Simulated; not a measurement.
# MgInN4: one candidate structure, part 2 of 3

Where does MgInN4 go from the start given, RbAlF4 type (P4/mmm, No. 123)?

DFT PBE, scalar-relativistic, plane waves, PAW. Earlier steps stand in the parts before.

## (3) Rough relaxation on the coarse mesh

input.yaml

```yaml
crystal:
  lattice:
    - [3.3622225518, 0.0, 0.0]
    - [0.0, 3.3622225518, 0.0]
    - [0.0, 0.0, 5.795252729]
  atoms:
    - { symbol: Mg, position: [0.0, 0.0, 0.0] }
    - { symbol: In, position: [0.5, 0.5, 0.5] }
    - { symbol: "N", position: [0.5, 0.0, 0.0] }
    - { symbol: "N", position: [0.0, 0.5, 0.0] }
    - { symbol: "N", position: [0.0, 0.0, 0.277] }
    - { symbol: "N", position: [0.0, 0.0, 0.723] }
basis:
  ecutwfc: 420
kpoints:
  mp_grid: { grid: [6, 6, 4] }
hamiltonian:
  xc: pbe
scf:
  occupations: { method: gaussian, width: 0.1 }
  lower_state_search: "off"
output:
  forces: true
  stress: true
  eigenvalues: true
relax:
  adjacent_minimum: "off"
  f_tol: 0.04
  max_steps: 70
  cell: { stress_tol: 0.4 }
```

Run with:

```
> dft run input.yaml --threads 1 --pin off --max-ram 2560MiB --backend cpu --events-out ev --progress --plain --runs-dir out
```

Output:

```text
Warning: RAYON_NUM_THREADS=1 ignored (pool sized by the plan → 1); use --threads N
Engine: dft, aarch64-unknown-linux-gnu
Pseudopotentials: kind: paw
Pseudopotential: Mg, paw, valence charge 10, recommended cutoff 420 eV (normal), Mg.paw
Pseudopotential: In, paw, valence charge 13, recommended cutoff 420 eV (normal), In.paw
Pseudopotential: N, paw, valence charge 5, recommended cutoff 420 eV (normal), N.paw
Functional definition: PBE
  parameter kappa = 0.804
  parameter beta = 0.06672455060314922
  exchange = pbe_x(kappa = kappa, mu = beta*pi^2/3)
  correlation = pbe_c(beta = beta)
Crystal: 6 atoms, lattice volume = 65.513 Å³
Basis set: ecut = 420 eV, 1291 PW (Γ), exchange–correlation on 48×48×80 points (8 copies of the dense FFT grid, shifted against one another)
Bands: 28, of which v1, the nominal top of the filled ones, is band 22 counted from 1 (21 counted from 0)
Symmetry: 16 space group operations
Space group: P4/mmm (ITA 123), of the structure as read, at distance tolerance 4.0e-5 Å
k-points: 30 of 144
Non-local potential: Mg, projectors of the file, l = 0: 3, l = 1: 2, l = 2: 1
Non-local potential: In, projectors of the file, l = 0: 2, l = 1: 2, l = 2: 2, l = 3: 2
Non-local potential: N, projectors of the file, l = 0: 2, l = 1: 2, l = 2: 1
PAW form: soft (Blöchl's): semilocal exchange-correlation on the pseudo side does not see the compensation charge
PAW one-centre angular grid: Mg, 110 points (default); XC on 64 Gauss nodes
PAW one-centre angular grid: In, 590 points (default); XC on 64 Gauss nodes
PAW one-centre angular grid: N, 110 points (default); XC on 64 Gauss nodes
Initial density: superposition of atomic densities (neutral atoms: chi_scale 0, normalization atom), corrected by the library's trained network
Initial wavefunctions: pseudopotential atomic-orbital guess
Functional: x = pbe(κ = 0.804, μ = 0.2195149727645171), c = pbe(β = 0.06672455060314922)
SCF iter   1: F=—  HF=-9036.898819 eV  |F-HF|=—  |Δ(HF+E_count)|=         —  Δρ=1.49e-2  dr2=3.06e-1  ethr=1.77e-3  ⟨swp⟩=6.0  Hψ=3884  notcnv=0
preconditioner: auto → Kerker (q_TF=auto, 2.543 Å⁻¹)  [metal: Δε(μ)=0.001 eV  Ē_g=11.095 eV  σ=0.100 eV  W_gap=0.00  n_scr=16 (ndim 8)  ℏωp=27.1 eV  f_vac=0.000  D(μ)=4.76/eV (n_scr^D=46)]
SCF iter   2: F=—  HF=-9036.874133 eV  |F-HF|=—  |Δ(HF+E_count)|=   2.47e-2  Δρ=8.08e-3  dr2=1.07e-1  ethr=7.13e-4  ⟨swp⟩=1.0  Hψ=1081  notcnv=0  defer=1
SCF iter   3: F=—  HF=-9036.861692 eV  |F-HF|=—  |Δ(HF+E_count)|=   1.24e-2  Δρ=1.63e-3  dr2=4.18e-3  ethr=2.50e-4  ⟨swp⟩=1.4  Hψ=822  notcnv=0  defer=2
SCF iter   4: F=—  HF=-9036.861014 eV  |F-HF|=—  |Δ(HF+E_count)|=   6.79e-4  Δρ=6.28e-4  dr2=5.18e-4  ethr=9.73e-6  ⟨swp⟩=2.6  Hψ=1380  notcnv=0  defer=2
SCF iter   5: F=—  HF=-9036.860952 eV  |F-HF|=—  |Δ(HF+E_count)|=   6.17e-5  Δρ=2.45e-4  dr2=4.31e-5  ethr=1.20e-6  ⟨swp⟩=2.2  Hψ=1418  notcnv=0  defer=2
SCF iter   6: F=—  HF=-9036.860798 eV  |F-HF|=—  |Δ(HF+E_count)|=   1.54e-4  Δρ=8.08e-5  dr2=4.73e-6  ethr=1.00e-7  ⟨swp⟩=2.0  Hψ=1433  notcnv=0  defer=2
SCF iter   7: F=—  HF=-9036.860800 eV  |F-HF|=—  |Δ(HF+E_count)|=   1.58e-6  Δρ=2.05e-5  dr2=3.98e-7  ethr=1.10e-8  ⟨swp⟩=2.0  Hψ=1433  notcnv=0  defer=2
SCF iter   8: F=-9036.860800 eV  HF=-9036.860800 eV  |F-HF|=8.73e-9  |Δ(HF+E_count)|=   1.76e-7  Δρ=6.09e-6  dr2=2.57e-8  ethr=2.33e-10  ⟨swp⟩=7.8  Hψ=3416  notcnv=0
SCF 1 converged in 8 iterations: F = -9036.860800 eV  dr2 = 2.57e-8
relax step   1: F+E_penalty+E_count = -9036.86079989 eV  Δ(F+E_penalty+E_count) = +0.000e0 eV  max|allowed force component| = 1.094e1 eV/Å  Δτ_max = 0.0000 Å  P = +57.630 GPa  Ω = 65.513 Å³  (8 SCF iters, dr2 threshold 1.00e-7 eV, accepted)
Crystal: 6 atoms, lattice volume = 68.060 Å³
Basis set: ecut = 420 eV, 1311 PW (Γ), exchange–correlation on 48×48×80 points (8 copies of the dense FFT grid, shifted against one another)
Initial density: handed on by an earlier stage of this run
Initial wavefunctions: those handed on with the density
SCF iter   1: F=—  HF=-9040.931319 eV  |F-HF|=—  |Δ(HF+E_count)|=         —  Δρ=5.48e-2  dr2=3.24e0  ethr=3.10e-3  ⟨swp⟩=5.9  Hψ=3929  notcnv=0
preconditioner: auto → Kerker (q_TF=auto, 2.527 Å⁻¹)  [metal: Δε(μ)=0.040 eV  Ē_g=10.938 eV  σ=0.100 eV  W_gap=0.22  n_scr=16 (ndim 8)  ℏωp=26.6 eV  f_vac=0.000  D(μ)=4.24/eV (n_scr^D=36)]
SCF iter   2: F=—  HF=-9040.706721 eV  |F-HF|=—  |Δ(HF+E_count)|=   2.25e-1  Δρ=2.85e-2  dr2=1.03e0  ethr=3.10e-3  ⟨swp⟩=2.0  Hψ=1129  notcnv=0
SCF iter   3: F=—  HF=-9040.605689 eV  |F-HF|=—  |Δ(HF+E_count)|=   1.01e-1  Δρ=4.67e-3  dr2=1.62e-2  ethr=2.40e-3  ⟨swp⟩=2.0  Hψ=905  notcnv=0
SCF iter   4: F=—  HF=-9040.602431 eV  |F-HF|=—  |Δ(HF+E_count)|=   3.26e-3  Δρ=2.07e-3  dr2=4.54e-3  ethr=3.76e-5  ⟨swp⟩=2.1  Hψ=1533  notcnv=0  defer=34
SCF iter   5: F=—  HF=-9040.602076 eV  |F-HF|=—  |Δ(HF+E_count)|=   3.55e-4  Δρ=6.88e-4  dr2=5.74e-4  ethr=1.06e-5  ⟨swp⟩=1.0  Hψ=813  notcnv=0  defer=35
SCF iter   6: F=—  HF=-9040.601725 eV  |F-HF|=—  |Δ(HF+E_count)|=   3.50e-4  Δρ=3.35e-4  dr2=7.04e-5  ethr=1.33e-6  ⟨swp⟩=2.2  Hψ=1153  notcnv=0  defer=35
SCF iter   7: F=—  HF=-9040.601726 eV  |F-HF|=—  |Δ(HF+E_count)|=   1.68e-7  Δρ=6.02e-5  dr2=1.72e-6  ethr=1.64e-7  ⟨swp⟩=2.2  Hψ=1413  notcnv=0  defer=35
SCF iter   8: F=-9040.601726 eV  HF=-9040.601726 eV  |F-HF|=1.42e-7  |Δ(HF+E_count)|=   5.33e-7  Δρ=2.32e-5  dr2=3.28e-7  ethr=1.40e-9  ⟨swp⟩=8.6  Hψ=3780  notcnv=0
SCF 2 converged in 8 iterations: F = -9040.601726 eV  dr2 = 3.28e-7
relax step   2: F+E_penalty+E_count = -9040.60172590 eV  Δ(F+E_penalty+E_count) = -3.741e0 eV  max|allowed force component| = 8.576e0 eV/Å  Δτ_max = 0.1913 Å  P = +33.667 GPa  Ω = 68.060 Å³  energy of the carried Pulay correction = -8.925e-3 eV  (8 SCF iters, dr2 threshold 6.00e-7 eV, accepted)
Crystal: 6 atoms, lattice volume = 70.751 Å³
Basis set: ecut = 420 eV, 1387 PW (Γ), exchange–correlation on 48×48×80 points (8 copies of the dense FFT grid, shifted against one another)
SCF iter   1: F=—  HF=-9044.290573 eV  |F-HF|=—  |Δ(HF+E_count)|=         —  Δρ=4.91e-2  dr2=3.11e0  ethr=3.10e-3  ⟨swp⟩=5.5  Hψ=3316  notcnv=0
preconditioner: auto → Kerker (q_TF=auto, 2.511 Å⁻¹)  [metal: Δε(μ)=0.038 eV  Ē_g=11.249 eV  σ=0.100 eV  W_gap=0.21  n_scr=20 (ndim 8)  ℏωp=26.1 eV  f_vac=0.000  D(μ)=2.45/eV (n_scr^D=20)]
SCF iter   2: F=—  HF=-9044.129704 eV  |F-HF|=—  |Δ(HF+E_count)|=   1.61e-1  Δρ=2.40e-2  dr2=9.33e-1  ethr=3.10e-3  ⟨swp⟩=1.0  Hψ=1080  notcnv=0
SCF iter   3: F=—  HF=-9044.047706 eV  |F-HF|=—  |Δ(HF+E_count)|=   8.20e-2  Δρ=6.03e-3  dr2=4.73e-2  ethr=2.17e-3  ⟨swp⟩=2.0  Hψ=855  notcnv=0
SCF iter   4: F=—  HF=-9044.040700 eV  |F-HF|=—  |Δ(HF+E_count)|=   7.01e-3  Δρ=2.16e-3  dr2=2.41e-3  ethr=1.10e-4  ⟨swp⟩=1.1  Hψ=1014  notcnv=0  defer=28
SCF iter   5: F=—  HF=-9044.040522 eV  |F-HF|=—  |Δ(HF+E_count)|=   1.78e-4  Δρ=8.28e-4  dr2=5.22e-4  ethr=5.60e-6  ⟨swp⟩=1.2  Hψ=916  notcnv=0  defer=35
SCF iter   6: F=—  HF=-9044.039522 eV  |F-HF|=—  |Δ(HF+E_count)|=   1.00e-3  Δρ=3.30e-4  dr2=5.80e-5  ethr=1.21e-6  ⟨swp⟩=2.4  Hψ=1280  notcnv=0  defer=36
SCF iter   7: F=—  HF=-9044.039526 eV  |F-HF|=—  |Δ(HF+E_count)|=   4.18e-6  Δρ=7.73e-5  dr2=3.40e-6  ethr=1.35e-7  ⟨swp⟩=2.5  Hψ=1364  notcnv=0  defer=36
SCF iter   8: F=-9044.039526 eV  HF=-9044.039526 eV  |F-HF|=7.58e-8  |Δ(HF+E_count)|=   3.01e-7  Δρ=2.18e-5  dr2=4.42e-7  ethr=1.40e-9  ⟨swp⟩=8.4  Hψ=3834  notcnv=0
SCF 3 converged in 8 iterations: F = -9044.039526 eV  dr2 = 4.42e-7
relax step   3: F+E_penalty+E_count = -9044.03952582 eV  Δ(F+E_penalty+E_count) = -3.438e0 eV  max|allowed force component| = 8.050e0 eV/Å  Δτ_max = 0.1940 Å  P = +16.945 GPa  Ω = 70.751 Å³  energy of the carried Pulay correction = -1.799e-2 eV  (8 SCF iters, dr2 threshold 6.00e-7 eV, accepted)
[... from here on, the SCF cycles and remarks between the steps are left out ...]
relax step   4: F+E_penalty+E_count = -9047.87844158 eV  Δ(F+E_penalty+E_count) = -3.839e0 eV  max|allowed force component| = 8.523e0 eV/Å  Δτ_max = 0.1967 Å  P = +16.776 GPa  Ω = 72.159 Å³  energy of the carried Pulay correction = -2.259e-2 eV  (8 SCF iters, dr2 threshold 6.00e-7 eV, accepted)
relax step   5: F+E_penalty+E_count = -9044.24544793 eV  Δ(F+E_penalty+E_count) = +3.633e0 eV  max|allowed force component| = 6.015e1 eV/Å  Δτ_max = 0.1948 Å  P = +60.592 GPa  Ω = 73.321 Å³  energy of the carried Pulay correction = -2.632e-2 eV  (8 SCF iters, dr2 threshold 6.00e-7 eV, rejected (line search))
relax step   6: F+E_penalty+E_count = -9048.85751271 eV  Δ(F+E_penalty+E_count) = -9.791e-1 eV  max|allowed force component| = 7.223e0 eV/Å  Δτ_max = 0.0239 Å  P = +13.920 GPa  Ω = 74.200 Å³  energy of the carried Pulay correction = -2.910e-2 eV  (10 SCF iters, accepted)
relax step   7: F+E_penalty+E_count = -9049.65846428 eV  Δ(F+E_penalty+E_count) = -8.010e-1 eV  max|allowed force component| = 1.399e0 eV/Å  Δτ_max = 0.0431 Å  P = +13.326 GPa  Ω = 76.781 Å³  energy of the carried Pulay correction = -3.707e-2 eV  (7 SCF iters, dr2 threshold 6.00e-7 eV, accepted)
relax step   8: F+E_penalty+E_count = -9049.98346542 eV  Δ(F+E_penalty+E_count) = -3.250e-1 eV  max|allowed force component| = 2.555e0 eV/Å  Δτ_max = 0.0188 Å  P = +7.718 GPa  Ω = 81.362 Å³  energy of the carried Pulay correction = -5.053e-2 eV  (7 SCF iters, dr2 threshold 6.00e-7 eV, accepted)
relax step   9: F+E_penalty+E_count = -9050.06711946 eV  Δ(F+E_penalty+E_count) = -8.365e-2 eV  max|allowed force component| = 1.388e0 eV/Å  Δτ_max = 0.0086 Å  P = -0.954 GPa  Ω = 85.769 Å³  energy of the carried Pulay correction = -6.271e-2 eV  (7 SCF iters, dr2 threshold 6.00e-7 eV, accepted)
relax step  10: F+E_penalty+E_count = -9050.07868042 eV  Δ(F+E_penalty+E_count) = -1.156e-2 eV  max|allowed force component| = 2.818e-1 eV/Å  Δτ_max = 0.0068 Å  P = +0.077 GPa  Ω = 85.640 Å³  energy of the carried Pulay correction = -6.237e-2 eV  (6 SCF iters, dr2 threshold 6.00e-7 eV, accepted)
relax step  11: F+E_penalty+E_count = -9050.08055836 eV  Δ(F+E_penalty+E_count) = -1.878e-3 eV  max|allowed force component| = 2.431e-3 eV/Å  Δτ_max = 0.0052 Å  P = +0.037 GPa  Ω = 86.066 Å³  energy of the carried Pulay correction = -6.351e-2 eV  (6 SCF iters, dr2 threshold 6.00e-7 eV, accepted)
relax step  12: F+E_penalty+E_count = -9050.67856939 eV  Δ(F+E_penalty+E_count) = -5.980e-1 eV  max|allowed force component| = 1.374e-1 eV/Å  Δτ_max = 0.0000 Å  P = +6.365 GPa  Ω = 86.066 Å³  stress off target by 9.13e0 GPa  SCF on the basis re-selected at this cell (its energy is not comparable with the rows above)  (8 SCF iters)
relax step  13: F+E_penalty+E_count = -9050.84378149 eV  Δ(F+E_penalty+E_count) = -1.652e-1 eV  max|allowed force component| = 4.121e-2 eV/Å  Δτ_max = 0.0025 Å  P = +2.707 GPa  Ω = 90.690 Å³  energy of the carried Pulay correction = -1.570e-2 eV  (7 SCF iters, dr2 threshold 6.00e-7 eV, accepted)
relax step  14: F+E_penalty+E_count = -9050.87238113 eV  Δ(F+E_penalty+E_count) = -2.860e-2 eV  max|allowed force component| = 4.799e-2 eV/Å  Δτ_max = 0.0019 Å  P = +0.460 GPa  Ω = 94.232 Å³  energy of the carried Pulay correction = -3.192e-2 eV  (7 SCF iters, dr2 threshold 6.00e-7 eV, accepted)
relax step  15: F+E_penalty+E_count = -9050.87006146 eV  Δ(F+E_penalty+E_count) = +2.320e-3 eV  max|allowed force component| = 1.338e-3 eV/Å  Δτ_max = 0.0000 Å  P = +0.035 GPa  Ω = 94.934 Å³  energy of the carried Pulay correction = -3.565e-2 eV  (6 SCF iters, dr2 threshold 6.00e-7 eV, accepted)
iter 1 solved again at ethr=2.81e-7 eV; its pass at ethr=3.10e-3 eV (dr2=1.21e-4 eV) is discarded
SCF iter   1: F=—  HF=-9050.911094 eV  |F-HF|=—  |Δ(HF+E_count)|=         —  Δρ=7.09e-4  dr2=8.21e-5  ethr=2.81e-7  ⟨swp⟩=3.0  Hψ=6046  notcnv=0
preconditioner: auto → Kerker (q_TF=auto, 2.391 Å⁻¹)  [metal: Δε(μ)=0.022 eV  Ē_g=10.771 eV  σ=0.100 eV  W_gap=0.12  n_scr=20 (ndim 8)  ℏωp=21.9 eV  f_vac=0.001  D(μ)=4.72/eV (n_scr^D=40)]
SCF iter   2: F=—  HF=-9050.910753 eV  |F-HF|=—  |Δ(HF+E_count)|=   3.42e-4  Δρ=3.54e-4  dr2=1.54e-5  ethr=1.91e-7  ⟨swp⟩=2.5  Hψ=1272  notcnv=0
SCF iter   3: F=—  HF=-9050.910867 eV  |F-HF|=—  |Δ(HF+E_count)|=   1.14e-4  Δρ=5.69e-5  dr2=8.43e-7  ethr=3.58e-8  ⟨swp⟩=2.0  Hψ=1366  notcnv=0
SCF iter   4: F=—  HF=-9050.910868 eV  |F-HF|=—  |Δ(HF+E_count)|=   3.85e-7  Δρ=4.65e-6  dr2=2.09e-8  ethr=1.96e-9  ⟨swp⟩=2.0  Hψ=1226  notcnv=0
iter 5 did not close the SCF: its close was put off for the readings that it lacked (scf_convergence_deferred on its scf_iter line)
SCF iter   5: F=-9050.910868 eV  HF=-9050.910868 eV  |F-HF|=1.32e-9  |Δ(HF+E_count)|=   1.55e-9  Δρ=1.43e-6  dr2=3.83e-9  ethr=4.85e-11  ⟨swp⟩=2.3  Hψ=1413  notcnv=0
SCF iter   6: F=-9050.910868 eV  HF=-9050.910868 eV  |F-HF|=3.24e-10  |Δ(HF+E_count)|=  9.46e-11  Δρ=4.72e-7  dr2=6.64e-10  ethr=8.90e-12  ⟨swp⟩=2.8  Hψ=2927  notcnv=0
SCF 16 converged in 6 iterations: F = -9050.910868 eV  dr2 = 6.64e-10
relax step  16: F+E_penalty+E_count = -9050.91086767 eV  Δ(F+E_penalty+E_count) = -4.081e-2 eV  max|allowed force component| = 5.592e-3 eV/Å  Δτ_max = 0.0000 Å  P = +0.117 GPa  Ω = 94.934 Å³  stress off target by 2.69e-1 GPa  SCF on the basis re-selected at this cell (its energy is not comparable with the rows above)  (6 SCF iters)
basis re-selected at this cell: Δ(F+E_penalty+E_count) = -4.081e-2 eV, ΔP = +0.081 GPa vs the last step (what re-selecting the basis moved, of the pressure what is left beyond the Pulay correction that the steps carried, after the strain that the cell walked since its last selection, with what the two solves' SCF thresholds leave and, on support functions, any second-order correction that the steps lacked; it is no measure of the basis error at this ecutwfc). This SCF's stress stands 2.69e-1 GPa from its target on what of the cell is left free (relax.cell.stress_tol is 4.00e-1 GPa) and its largest allowed force component is 5.59e-3 eV/Å (relax.f_tol is 4.00e-2 eV/Å): within both
SCF converged after 6 iterations
Free energy (F): -9050.910868 eV
Harris-Foulkes:  -9050.910868 eV  (|F-HF|=3.24e-10)
Internal energy: -9050.887278 eV  (E = F + TS)
E sigma→0 (E₀):  -9050.899073 eV
Entropy (-TS):   -0.023590 eV (-3.932 meV/atom)
Fermi energy:    4.969139 eV
--- Per-component energies (eV) ---
  E_band       = -487.317296
  E_kinetic    = 814.072726
  E_local      = -3848.511085  (includes V_loc(G=0)·N_el)
  E_nonlocal   = 650.301049
  E_hartree    = 1360.477757
  E_xc         = -476.534518
  E_vxc        = -430.188549  (∫ρ·V_xc dr)
  E_paw        = -4947.415529  (= ΣΔE_a)
  E_vpaw       = -393.946928  (= ΣTr[D̂ρ^β])
  E_aug_tail   = 0.000373  (compensation charges beyond the density's cutoff)
  E_ewald      = -2603.278053
  E_smearing   = -0.023590  (= −TS)
  E_closure    = -0.000000  (closes the sum)
  Σ components = -9050.910868   (vs F -9050.910868, Δ=0.00e0)
--- Forces (eV/Å), atoms counted from 1 ---
  atom   1  Mg    -0.00000000     0.00000000     0.00000000
  atom   2  In     0.00000000     0.00000000     0.00000000
  atom   3  N     -0.00000000     0.00000000     0.00000000
  atom   4  N      0.00000000     0.00000000     0.00000000
  atom   5  N      0.00000000     0.00000000     0.00559192
  atom   6  N      0.00000000     0.00000000    -0.00559192
  max |Σ_I F_I| component: 1.77e-30 eV/Å
--- Stress (GPa, compression-positive) ---
        0.269123       0.000000       0.000000
        0.000000       0.269123       0.000000
        0.000000       0.000000      -0.187834
  P = ⅓ Tr σ = 0.1168 GPa (1.168 kbar)
--- Band table (eV; the first three rows and the last of 30) ---
  k-point 0: bands = ["-68.0892", "-34.9465", "-34.8033", "-34.8033", "-18.9035", "-9.0679", "-9.0455", "-8.9164", "-8.9164", "-8.9111", "-7.6479", "-6.2200", "-5.4204", "-2.6958", "-2.6958", "-2.1354", "1.6703", "3.2365", "3.2365", "3.8291", "5.1609", "5.6095", "5.6095", "6.4697", "6.4697", "10.3378", "10.5957", "10.5957"]
  k-point 1: bands = ["-68.0892", "-34.9466", "-34.8033", "-34.8033", "-18.9005", "-9.0664", "-9.0454", "-8.9172", "-8.9172", "-8.9059", "-7.7334", "-6.2212", "-5.2484", "-2.6813", "-2.6813", "-2.3219", "1.4900", "3.0848", "3.0848", "4.5524", "5.0923", "5.6019", "5.6019", "6.7967", "6.7967", "9.3201", "10.3650", "10.3650"]
  k-point 2: bands = ["-68.0892", "-34.9466", "-34.8033", "-34.8033", "-18.8973", "-9.0648", "-9.0454", "-8.9180", "-8.9180", "-8.9005", "-7.8121", "-6.2224", "-5.0667", "-2.6670", "-2.6670", "-2.5267", "1.3888", "2.9473", "2.9473", "5.0259", "5.3890", "5.6136", "5.6136", "7.1081", "7.1081", "8.3100", "10.1297", "10.1297"]
  k-point 29: bands = ["-68.0892", "-34.9465", "-34.8042", "-34.8042", "-18.8791", "-9.0464", "-9.0087", "-8.9427", "-8.9427", "-8.8866", "-6.7466", "-6.7466", "-5.5504", "-2.9878", "-2.9878", "-1.9906", "2.1380", "2.3992", "2.6326", "4.4048", "4.4048", "5.2350", "6.2579", "6.3965", "6.3965", "9.0788", "9.0788", "10.3185"]
--- Relaxed structure (14 steps of the walk, 13 accepted, 2 SCFs on fresh bases) ---
  F+E_penalty+E_count = -9050.91086767 eV   max|allowed force component| = 5.592e-3 eV/Å   (the final SCF, on the basis selected at the relaxed cell)
  cell:  # Å, volume = 94.9340 Å³
    - [4.246916382559466, -9.236193492678308e-34, 0.0]
    - [-2.3692844176870442e-33, 4.246916382559466, 0.0]
    - [0.0, 0.0, 5.263497391807241]
  atoms:
    - { symbol: Mg, position: [1.5022047170774443e-34, 7.493484403385515e-36, 9.851170141253012e-19] }
    - { symbol: In, position: [0.5, 0.5, 0.5] }
    - { symbol: N, position: [0.5, -2.068574621463345e-35, 9.851170141253012e-19] }
    - { symbol: N, position: [-2.1526345017146956e-34, 0.5, 9.851170141253012e-19] }
    - { symbol: N, position: [-7.733905217136442e-35, -3.858620040374721e-35, 0.3935776821713988] }
    - { symbol: N, position: [-4.601325734041532e-35, 1.689821521758787e-36, 0.6064223178286011] }
```

It took 68 s on 1 thread of Arm Neoverse V1, shared host; peak memory 0.39 GiB.

Relaxation path:

| step | E - E(step 1) (eV/cell) | largest force component (eV/Å) | pressure (GPa) | volume (Å³) |
| --- | --- | --- | --- | --- |
| 1 | 0.0000 | 10.9440 | 57.63 | 65.51 |
| 2 | -3.7409 | 8.5759 | 33.67 | 68.06 |
| 3 | -7.1787 | 8.0495 | 16.95 | 70.75 |
| 4 | -11.0176 | 8.5228 | 16.78 | 72.16 |
| 5 | -7.3846 | 60.1521 | 60.59 | 73.32 |
| 6 | -11.9967 | 7.2227 | 13.92 | 74.20 |
| 7 | -12.7977 | 1.3990 | 13.33 | 76.78 |
| 8 | -13.1227 | 2.5551 | 7.72 | 81.36 |
| 9 | -13.2063 | 1.3884 | -0.95 | 85.77 |
| 10 | -13.2179 | 0.2818 | 0.08 | 85.64 |
| 11 | -13.2198 | 0.0024 | 0.04 | 86.07 |
| 12 | -13.8178 | 0.1374 | 6.36 | 86.07 |
| 13 | -13.9830 | 0.0412 | 2.71 | 90.69 |
| 14 | -14.0116 | 0.0480 | 0.46 | 94.23 |
| 15 | -14.0093 | 0.0013 | 0.04 | 94.93 |
| 16 | -14.0501 | 0.0056 | 0.12 | 94.93 |

Step 1 is the start. Steps 12, 16 each repeat the geometry before them on a plane-wave basis chosen anew, so the energy can jump there without any move. Step 5 was tried and not accepted. The walk judges its steps with a correction for the finite basis (Pulay term) that this column leaves out, so accepted steps can climb here and lower ones be refused.

|  | before | after | change |
| --- | --- | --- | --- |
| a (Å) | 3.362 | 4.247 | +26.3 % |
| b (Å) | 3.362 | 4.247 | +26.3 % |
| c (Å) | 5.795 | 5.263 | -9.2 % |
| volume (Å³/atom) | 10.92 | 15.82 | +44.9 % |
| shortest distance (Å) | 1.605 | 1.120 | -30.2 % |
| space group (0.01 Å) | P4/mmm | P4/mmm | same |

The run keeps the 16 symmetry operations of the start, so it could not have lowered the symmetry.

(Continued in part 3 of 3.)
